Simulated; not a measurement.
# HfGeW4: what a guessed cell relaxes into, part 3 of 3

The task: take a trial cell of HfGeW4 to zero force and stress.

DFT PBE, scalar-relativistic, plane waves, PAW.

**4. Final relaxation**

The end of the coarse run is made exact in the group found at a tolerance of 0.06 Å and reduced to its primitive cell.

File input.yaml:

```yaml
crystal:
  lattice:
    - [-3.7811871955, 3.7811871955, 2.411339863]
    - [3.7811871955, -3.7811871955, 2.411339863]
    - [3.7811871955, 3.7811871955, -2.411339863]
  atoms:
    - { symbol: Hf, position: [0.0, 0.0, 0.0] }
    - { symbol: Ge, position: [0.5, 0.5, 0.0] }
    - { symbol: W, position: [0.0, 0.3472214365, 0.3472214365] }
    - { symbol: W, position: [0.0, 0.6527785635, 0.6527785635] }
    - { symbol: W, position: [0.3472214365, 0.0, 0.3472214365] }
    - { symbol: W, position: [0.6527785635, 0.0, 0.6527785635] }
basis:
  ecutwfc: 420
kpoints:
  mp_grid: { grid: [10, 10, 10] }
hamiltonian:
  xc: pbe
scf:
  occupations: { method: gaussian, width: 0.1 }
output:
  forces: true
  stress: true
  eigenvalues: true
relax:
  adjacent_minimum: "off"
  f_tol: 0.01
  max_steps: 80
  cell: { stress_tol: 0.05 }
```

Command:

```bash
$ dft run input.yaml --threads 1 --pin off --max-ram 2560MiB --backend cpu --events-out ev --progress --plain --runs-dir out
```

The log of the run:

```text
Warning: RAYON_NUM_THREADS=1 ignored (pool sized by the plan → 1); use --threads N
Engine: dft, x86_64-unknown-linux-gnu
Pseudopotentials: kind: paw
Pseudopotential: Hf, paw, valence charge 26, recommended cutoff 420 eV (normal), Hf.paw
Pseudopotential: Ge, paw, valence charge 14, recommended cutoff 420 eV (normal), Ge.paw
Pseudopotential: W, paw, valence charge 14, recommended cutoff 420 eV (normal), W.paw
Functional definition: PBE
  parameter kappa = 0.804
  parameter beta = 0.06672455060314922
  exchange = pbe_x(kappa = kappa, mu = beta*pi^2/3)
  correlation = pbe_c(beta = beta)
Crystal: 6 atoms, lattice volume = 137.903 Å³
Basis set: ecut = 420 eV, 2697 PW (Γ), exchange–correlation on 80×80×80 points (8 copies of the dense FFT grid, shifted against one another)
Bands: 58, of which v1, the nominal top of the filled ones, is band 48 counted from 1 (47 counted from 0)
Symmetry: 16 space group operations
Space group: I4/mmm (ITA 139), of the structure as read, at distance tolerance 5.2e-5 Å
k-points: 102 of 1000
Non-local potential: Hf, projectors of the file, l = 0: 3, l = 1: 2, l = 2: 2, l = 3: 3
Non-local potential: Ge, projectors of the file, l = 0: 2, l = 1: 2, l = 2: 3, l = 3: 1
Non-local potential: W, projectors of the file, l = 0: 3, l = 1: 2, l = 2: 2, l = 3: 1
PAW form: soft (Blöchl's): semilocal exchange-correlation on the pseudo side does not see the compensation charge
PAW one-centre angular grid: Hf, 590 points (default); XC on 64 Gauss nodes
PAW one-centre angular grid: Ge, 590 points (default); XC on 64 Gauss nodes
PAW one-centre angular grid: W, 590 points (default); XC on 64 Gauss nodes
Initial density: superposition of atomic densities (neutral atoms: chi_scale 0, normalization atom), corrected by the library's trained network
Initial wavefunctions: pseudopotential atomic-orbital guess
Functional: x = pbe(κ = 0.804, μ = 0.2195149727645171), c = pbe(β = 0.06672455060314922)
SCF iter   1: F=—  HF=-61543.694654 eV  |F-HF|=—  |Δ(HF+E_count)|=         —  Δρ=8.83e-3  dr2=9.96e-2  ethr=1.77e-3  ⟨swp⟩=4.7  Hψ=21944  notcnv=0
preconditioner: auto → Kerker (q_TF=auto, 2.568 Å⁻¹)  [metal: Δε(μ)=0.017 eV  Ē_g=6.765 eV  σ=0.100 eV  W_gap=0.09  n_scr=36 (ndim 8)  ℏωp=21.4 eV  f_vac=0.000  D(μ)=6.09/eV (n_scr^D=54)]
SCF iter   2: F=—  HF=-61543.683370 eV  |F-HF|=—  |Δ(HF+E_count)|=   1.13e-2  Δρ=4.96e-3  dr2=2.76e-2  ethr=1.04e-4  ⟨swp⟩=1.0  Hψ=6834  notcnv=0
SCF iter   3: F=—  HF=-61543.681805 eV  |F-HF|=—  |Δ(HF+E_count)|=   1.57e-3  Δρ=7.43e-4  dr2=7.97e-4  ethr=2.88e-5  ⟨swp⟩=2.0  Hψ=7096  notcnv=0
SCF iter   4: F=—  HF=-61543.682027 eV  |F-HF|=—  |Δ(HF+E_count)|=   2.22e-4  Δρ=5.37e-4  dr2=4.36e-4  ethr=8.30e-7  ⟨swp⟩=3.0  Hψ=10693  notcnv=0
SCF iter   5: F=—  HF=-61543.681622 eV  |F-HF|=—  |Δ(HF+E_count)|=   4.05e-4  Δρ=1.84e-4  dr2=5.80e-5  ethr=4.54e-7  ⟨swp⟩=2.0  Hψ=10110  notcnv=0
SCF iter   6: F=—  HF=-61543.681577 eV  |F-HF|=—  |Δ(HF+E_count)|=   4.44e-5  Δρ=5.87e-5  dr2=5.19e-6  ethr=6.04e-8  ⟨swp⟩=2.0  Hψ=10129  notcnv=0
SCF iter   7: F=—  HF=-61543.681575 eV  |F-HF|=—  |Δ(HF+E_count)|=   2.08e-6  Δρ=2.86e-5  dr2=1.28e-6  ethr=5.40e-9  ⟨swp⟩=2.0  Hψ=10093  notcnv=0
SCF iter   8: F=-61543.681575 eV  HF=-61543.681575 eV  |F-HF|=2.58e-9  |Δ(HF+E_count)|=   2.38e-7  Δρ=7.06e-6  dr2=9.60e-8  ethr=1.04e-10  ⟨swp⟩=7.4  Hψ=25459  notcnv=0
SCF 1 converged in 8 iterations: F = -61543.681575 eV  dr2 = 9.60e-8
relax step   1: F+E_penalty+E_count = -61543.68157500 eV  Δ(F+E_penalty+E_count) = +0.000e0 eV  max|allowed force component| = 8.588e-2 eV/Å  Δτ_max = 0.0000 Å  P = +0.356 GPa  Ω = 137.903 Å³  (8 SCF iters, dr2 threshold 1.00e-7 eV, accepted)
Crystal: 6 atoms, lattice volume = 138.642 Å³
Basis set: ecut = 420 eV, 2705 PW (Γ), exchange–correlation on 80×80×80 points (8 copies of the dense FFT grid, shifted against one another)
Initial density: handed on by an earlier stage of this run
Initial wavefunctions: those handed on with the density
iter 1 solved again at ethr=2.09e-6 eV; its pass at ethr=3.10e-3 eV (dr2=2.01e-3 eV) is discarded
SCF iter   1: F=—  HF=-61543.681879 eV  |F-HF|=—  |Δ(HF+E_count)|=         —  Δρ=6.67e-4  dr2=2.05e-3  ethr=2.09e-6  ⟨swp⟩=2.0  Hψ=24906  notcnv=0
preconditioner: auto → Kerker (q_TF=auto, 2.566 Å⁻¹)  [metal: Δε(μ)=0.016 eV  Ē_g=6.700 eV  σ=0.100 eV  W_gap=0.09  n_scr=36 (ndim 8)  ℏωp=21.4 eV  f_vac=0.000  D(μ)=6.48/eV (n_scr^D=62)]
SCF iter   2: F=—  HF=-61543.681629 eV  |F-HF|=—  |Δ(HF+E_count)|=   2.50e-4  Δρ=3.52e-4  dr2=5.18e-4  ethr=2.09e-6  ⟨swp⟩=1.8  Hψ=6183  notcnv=0
SCF iter   3: F=—  HF=-61543.681545 eV  |F-HF|=—  |Δ(HF+E_count)|=   8.32e-5  Δρ=1.36e-4  dr2=4.97e-5  ethr=5.40e-7  ⟨swp⟩=2.0  Hψ=8255  notcnv=0
SCF iter   4: F=—  HF=-61543.681479 eV  |F-HF|=—  |Δ(HF+E_count)|=   6.61e-5  Δρ=6.66e-5  dr2=1.35e-5  ethr=5.18e-8  ⟨swp⟩=2.0  Hψ=10416  notcnv=0
SCF iter   5: F=—  HF=-61543.681478 eV  |F-HF|=—  |Δ(HF+E_count)|=   1.52e-6  Δρ=2.78e-5  dr2=1.69e-6  ethr=1.41e-8  ⟨swp⟩=2.0  Hψ=10433  notcnv=0
SCF iter   6: F=-61543.681477 eV  HF=-61543.681478 eV  |F-HF|=5.56e-8  |Δ(HF+E_count)|=   3.60e-7  Δρ=7.56e-6  dr2=1.55e-7  ethr=4.80e-10  ⟨swp⟩=5.5  Hψ=22724  notcnv=0
SCF 2 converged in 6 iterations: F = -61543.681477 eV  dr2 = 1.55e-7
relax step   2: F+E_penalty+E_count = -61543.68147745 eV  Δ(F+E_penalty+E_count) = +9.755e-5 eV  max|allowed force component| = 5.534e-2 eV/Å  Δτ_max = 0.0013 Å  P = -0.366 GPa  Ω = 138.642 Å³  energy of the carried Pulay correction = -1.947e-4 eV  (6 SCF iters, dr2 threshold 4.61e-7 eV, accepted)
Crystal: 6 atoms, lattice volume = 138.258 Å³
iter 1 solved again at ethr=6.99e-7 eV; its pass at ethr=3.10e-3 eV (dr2=6.71e-4 eV) is discarded
SCF iter   1: F=—  HF=-61543.682208 eV  |F-HF|=—  |Δ(HF+E_count)|=         —  Δρ=3.67e-4  dr2=6.81e-4  ethr=6.99e-7  ⟨swp⟩=2.6  Hψ=23704  notcnv=0
preconditioner: auto → Kerker (q_TF=auto, 2.567 Å⁻¹)  [metal: Δε(μ)=0.019 eV  Ē_g=6.725 eV  σ=0.100 eV  W_gap=0.10  n_scr=36 (ndim 8)  ℏωp=21.4 eV  f_vac=0.000  D(μ)=6.39/eV (n_scr^D=62)]
SCF iter   2: F=—  HF=-61543.682133 eV  |F-HF|=—  |Δ(HF+E_count)|=   7.56e-5  Δρ=1.90e-4  dr2=1.67e-4  ethr=6.99e-7  ⟨swp⟩=1.8  Hψ=6188  notcnv=0
SCF iter   3: F=—  HF=-61543.682077 eV  |F-HF|=—  |Δ(HF+E_count)|=   5.55e-5  Δρ=7.28e-5  dr2=1.43e-5  ethr=1.74e-7  ⟨swp⟩=2.0  Hψ=8262  notcnv=0
SCF iter   4: F=—  HF=-61543.682066 eV  |F-HF|=—  |Δ(HF+E_count)|=   1.14e-5  Δρ=3.53e-5  dr2=3.43e-6  ethr=1.49e-8  ⟨swp⟩=2.0  Hψ=10415  notcnv=0
SCF iter   5: F=—  HF=-61543.682065 eV  |F-HF|=—  |Δ(HF+E_count)|=   3.31e-7  Δρ=1.54e-5  dr2=4.78e-7  ethr=3.57e-9  ⟨swp⟩=2.0  Hψ=10438  notcnv=0
SCF iter   6: F=-61543.682065 eV  HF=-61543.682065 eV  |F-HF|=1.10e-8  |Δ(HF+E_count)|=   1.39e-7  Δρ=3.69e-6  dr2=3.88e-8  ethr=4.45e-10  ⟨swp⟩=4.3  Hψ=19081  notcnv=0
SCF 3 converged in 6 iterations: F = -61543.682065 eV  dr2 = 3.88e-8
relax step   3: F+E_penalty+E_count = -61543.68206517 eV  Δ(F+E_penalty+E_count) = -5.877e-4 eV  max|allowed force component| = 4.240e-3 eV/Å  Δτ_max = 0.0004 Å  P = -0.011 GPa  Ω = 138.258 Å³  energy of the carried Pulay correction = -9.370e-5 eV  (6 SCF iters, dr2 threshold 4.28e-7 eV, accepted)
Initial wavefunctions: pseudopotential atomic-orbital guess (no wavefunctions were taken with the density)
iter 1 solved again at ethr=2.46e-8 eV; its pass at ethr=3.10e-3 eV (dr2=2.37e-5 eV) is discarded
SCF iter   1: F=—  HF=-61543.682051 eV  |F-HF|=—  |Δ(HF+E_count)|=         —  Δρ=1.13e-4  dr2=4.11e-7  ethr=2.46e-8  ⟨swp⟩=3.6  Hψ=38893  notcnv=0
preconditioner: auto → Kerker (q_TF=auto, 2.567 Å⁻¹)  [metal: Δε(μ)=0.018 eV  Ē_g=6.719 eV  σ=0.100 eV  W_gap=0.10  n_scr=36 (ndim 8)  ℏωp=21.4 eV  f_vac=0.000  D(μ)=6.41/eV (n_scr^D=62)]
SCF iter   2: F=—  HF=-61543.682121 eV  |F-HF|=—  |Δ(HF+E_count)|=   7.02e-5  Δρ=5.72e-5  dr2=1.16e-7  ethr=4.28e-10  ⟨swp⟩=1.7  Hψ=6256  notcnv=0
SCF iter   3: F=—  HF=-61543.682154 eV  |F-HF|=—  |Δ(HF+E_count)|=   3.26e-5  Δρ=1.28e-6  dr2=3.82e-9  ethr=1.21e-10  ⟨swp⟩=2.0  Hψ=6736  notcnv=0
SCF iter   4: F=—  HF=-61543.682154 eV  |F-HF|=—  |Δ(HF+E_count)|=   8.59e-9  Δρ=1.23e-6  dr2=2.43e-9  ethr=3.98e-12  ⟨swp⟩=2.0  Hψ=10411  notcnv=0
SCF iter   5: F=—  HF=-61543.682154 eV  |F-HF|=—  |Δ(HF+E_count)|=   6.56e-9  Δρ=3.01e-7  dr2=1.12e-10  ethr=2.53e-12  ⟨swp⟩=2.0  Hψ=10424  notcnv=0
SCF iter   6: F=-61543.682154 eV  HF=-61543.682154 eV  |F-HF|=4.37e-11  |Δ(HF+E_count)|=  2.55e-10  Δρ=1.16e-7  dr2=1.20e-11  ethr=1.00e-12  ⟨swp⟩=4.6  Hψ=19513  notcnv=0
SCF 4 converged in 6 iterations: F = -61543.682154 eV  dr2 = 1.20e-11
relax step   4: F+E_penalty+E_count = -61543.68215413 eV  Δ(F+E_penalty+E_count) = -8.896e-5 eV  max|allowed force component| = 4.213e-3 eV/Å  Δτ_max = 0.0000 Å  P = -0.011 GPa  Ω = 138.258 Å³  stress off target by 3.47e-2 GPa  SCF on the basis re-selected at this cell (its energy is not comparable with the rows above)  (6 SCF iters)
basis re-selected at this cell: Δ(F+E_penalty+E_count) = -8.896e-5 eV, ΔP = +0.000 GPa vs the last step (what re-selecting the basis moved, of the pressure what is left beyond the Pulay correction that the steps carried, after the strain that the cell walked since its last selection, with what the two solves' SCF thresholds leave and, on support functions, any second-order correction that the steps lacked; it is no measure of the basis error at this ecutwfc). This SCF's stress stands 3.47e-2 GPa from its target on what of the cell is left free (relax.cell.stress_tol is 5.00e-2 GPa) and its largest allowed force component is 4.21e-3 eV/Å (relax.f_tol is 1.00e-2 eV/Å): within both
SCF converged after 6 iterations
Free energy (F): -61543.682154 eV
Harris-Foulkes:  -61543.682154 eV  (|F-HF|=4.37e-11)
Internal energy: -61543.650096 eV  (E = F + TS)
E sigma→0 (E₀):  -61543.666125 eV
Entropy (-TS):   -0.032058 eV (-5.343 meV/atom)
Fermi energy:    13.862519 eV
--- Per-component energies (eV) ---
  E_band       = -958.913011
  E_kinetic    = 2330.092412
  E_local      = -13449.327412  (includes V_loc(G=0)·N_el)
  E_nonlocal   = -812.872078
  E_hartree    = 5820.870307
  E_xc         = -1434.600442
  E_vxc        = -1274.295115  (∫ρ·V_xc dr)
  E_paw        = -43199.515218  (= ΣΔE_a)
  E_vpaw       = 605.748051  (= ΣTr[D̂ρ^β])
  E_aug_tail   = 0.000105  (compensation charges beyond the density's cutoff)
  E_ewald      = -10798.297771
  E_smearing   = -0.032058  (= −TS)
  E_closure    = 0.000000  (closes the sum)
  Σ components = -61543.682154   (vs F -61543.682154, Δ=0.00e0)
--- Forces (eV/Å), atoms counted from 1 ---
  atom   1  Hf    -0.00000000     0.00000000     0.00000000
  atom   2  Ge     0.00000000     0.00000000     0.00000000
  atom   3  W     -0.00421261    -0.00000000     0.00000000
  atom   4  W      0.00421261     0.00000000     0.00000000
  atom   5  W      0.00000000    -0.00421261     0.00000000
  atom   6  W      0.00000000     0.00421261     0.00000000
  max |Σ_I F_I| component: 2.43e-17 eV/Å
--- Stress (GPa, compression-positive) ---
        0.001377       0.000000       0.000000
        0.000000       0.001377       0.000000
        0.000000       0.000000      -0.034710
  P = ⅓ Tr σ = -0.0107 GPa (-0.107 kbar)
--- Band table (eV; the first three rows and the last of 102) ---
  k-point 0: bands = ["-60.1767", "-60.1224", "-59.9494", "-59.9494", "-46.9452", "-25.3931", "-25.2180", "-24.6527", "-24.4240", "-24.4240", "-24.2849", "-24.1048", "-24.1047", "-24.1047", "-24.0180", "-23.6015", "-23.6015", "-15.8826", "-15.8128", "-15.8128", "-10.5054", "-10.5053", "-10.4881", "-10.4469", "-10.4469", "3.0303", "3.0303", "3.0657", "3.0729", "3.0776", "3.0816", "3.0816", "4.8180", "8.3198", "9.9410", "10.2051", "10.2051", "10.2754", "10.7243", "11.6539", "12.3513", "12.3513", "12.5689", "12.6708", "12.6840", "12.8996", "13.8851", "13.8851", "13.9584", "13.9584", "14.9432", "14.9432", "15.3089", "15.3089", "16.2234", "17.0211", "17.2759", "17.5415"]
  k-point 1: bands = ["-60.1767", "-60.1225", "-59.9494", "-59.9494", "-46.9452", "-25.3945", "-25.2205", "-24.6528", "-24.4248", "-24.4231", "-24.2840", "-24.1056", "-24.1048", "-24.1045", "-24.0178", "-23.5992", "-23.5979", "-15.8826", "-15.8149", "-15.8147", "-10.5054", "-10.5053", "-10.4881", "-10.4469", "-10.4468", "3.0299", "3.0300", "3.0658", "3.0729", "3.0776", "3.0814", "3.0815", "4.8468", "8.2925", "9.9173", "10.2252", "10.2410", "10.3405", "10.7718", "11.6122", "12.3582", "12.3589", "12.5404", "12.5769", "12.6370", "12.9438", "13.8528", "13.9238", "14.0597", "14.0832", "14.8037", "14.8874", "15.2606", "15.2876", "16.2738", "16.9759", "17.0597", "17.0866"]
  k-point 2: bands = ["-60.1765", "-60.1225", "-59.9496", "-59.9493", "-46.9452", "-25.3984", "-25.2270", "-24.6532", "-24.4268", "-24.4207", "-24.2815", "-24.1078", "-24.1053", "-24.1040", "-24.0173", "-23.5931", "-23.5887", "-15.8826", "-15.8205", "-15.8198", "-10.5054", "-10.5053", "-10.4881", "-10.4469", "-10.4468", "3.0291", "3.0293", "3.0661", "3.0729", "3.0775", "3.0811", "3.0812", "4.9245", "8.2207", "9.8583", "10.2916", "10.3564", "10.5103", "10.8496", "11.5686", "12.2826", "12.3685", "12.3801", "12.5196", "12.5944", "13.0656", "13.7706", "14.0447", "14.1428", "14.2243", "14.4657", "14.8855", "15.2233", "15.2708", "16.3670", "16.4166", "16.5107", "16.8967"]
  k-point 101: bands = ["-60.1758", "-60.1233", "-59.9494", "-59.9494", "-46.9452", "-25.3835", "-25.2276", "-24.6564", "-24.4235", "-24.4235", "-24.2653", "-24.1220", "-24.1041", "-24.1041", "-24.0149", "-23.6039", "-23.6039", "-15.8829", "-15.8126", "-15.8126", "-10.5055", "-10.5053", "-10.4881", "-10.4468", "-10.4468", "3.0299", "3.0299", "3.0664", "3.0723", "3.0771", "3.0815", "3.0815", "5.2267", "8.4833", "9.5376", "9.7594", "10.3131", "10.3131", "10.9520", "11.2580", "11.2580", "12.1384", "12.6827", "12.7041", "13.1996", "13.1996", "13.6059", "13.6059", "13.7390", "13.9804", "14.5971", "15.1549", "15.1549", "15.6329", "16.4436", "16.4436", "16.9271", "17.6388"]
--- Relaxed structure (3 steps of the walk, 3 accepted, 1 SCFs on fresh bases) ---
  F+E_penalty+E_count = -61543.68215413 eV   max|allowed force component| = 4.213e-3 eV/Å   (the final SCF, on the basis selected at the relaxed cell)
  cell:  # Å, volume = 138.2582 Å³
    - [-3.785289424645986, 3.785289424645986, 2.412308152389609]
    - [3.785289424645986, -3.785289424645986, 2.412308152389609]
    - [3.785289424645986, 3.785289424645986, -2.412308152389609]
  atoms:
    - { symbol: Hf, position: [4.778931926352899e-21, 2.400601564590901e-35, 4.778931926352925e-21] }
    - { symbol: Ge, position: [0.5, 0.5, 4.778931926352922e-21] }
    - { symbol: W, position: [4.7789319263529034e-21, 0.34710122134678034, 0.34710122134678034] }
    - { symbol: W, position: [4.778931926352917e-21, 0.6528987786532197, 0.6528987786532197] }
    - { symbol: W, position: [0.34710122134678034, -1.0526220697871831e-35, 0.34710122134678034] }
    - { symbol: W, position: [0.6528987786532197, -6.466071779749281e-35, 0.6528987786532197] }
```

Wall time 5.9 min (1 thread of Intel Xeon at 2.50GHz (Skylake/Cascade Lake), shared host); peak memory 0.86 GiB.

Relaxation path:

```csv
step,energy from step 1 (eV/cell),largest force component (eV/Å),pressure (GPa),volume (Å³)
1,0.0000,0.0859,0.36,137.90
2,0.0001,0.0553,-0.37,138.64
3,-0.0005,0.0042,-0.01,138.26
4,-0.0006,0.0042,-0.01,138.26
```

Step 1 is the start. Step 4 repeats the geometry before it on a plane-wave basis chosen anew for that cell, so its energy need not be comparable with the rows above.

Lengths and angles in the start's conventional setting:

|  | before | after | change |
| --- | --- | --- | --- |
| a (Å) | 7.562 | 7.571 | +0.1 % |
| b (Å) | 7.562 | 7.571 | +0.1 % |
| c (Å) | 4.823 | 4.825 | 0.0 % |
| volume (Å³/atom) | 22.98 | 23.04 | +0.3 % |
| shortest distance (Å) | 2.311 | 2.315 | +0.2 % |
| space group (0.01 Å) | I4/mmm | I4/mmm | same |

The run keeps the 16 symmetry operations of the start, so it could not have lowered the symmetry.

**5. Outcome**

What follows sums up all 3 parts. Changes of volume or cell count from the first structure of part 1.

| quantity | value |
| --- | --- |
| symmetry at the end (tolerance 0.05 Å) | space group I4/mmm (No. 139) |
| conventional cell | a = 7.571 Å, b = 7.571 Å, c = 4.825 Å, α = 90.00°, β = 90.00°, γ = 90.00° |
| volume | 23.04 Å³/atom |
| energy over the elements | +2.00 eV/atom |
| gap on the mesh | none (metal) |

In words: The space group I4/mmm (No. 139) is kept, and the volume per atom grows by 6.2 % from the first guess. The formation energy is positive, so the separate elements lie lower. No finished test with a distortion of lower symmetry is shown, so the end may be a saddle point. The runs treat Hf, W without spin-orbit coupling.
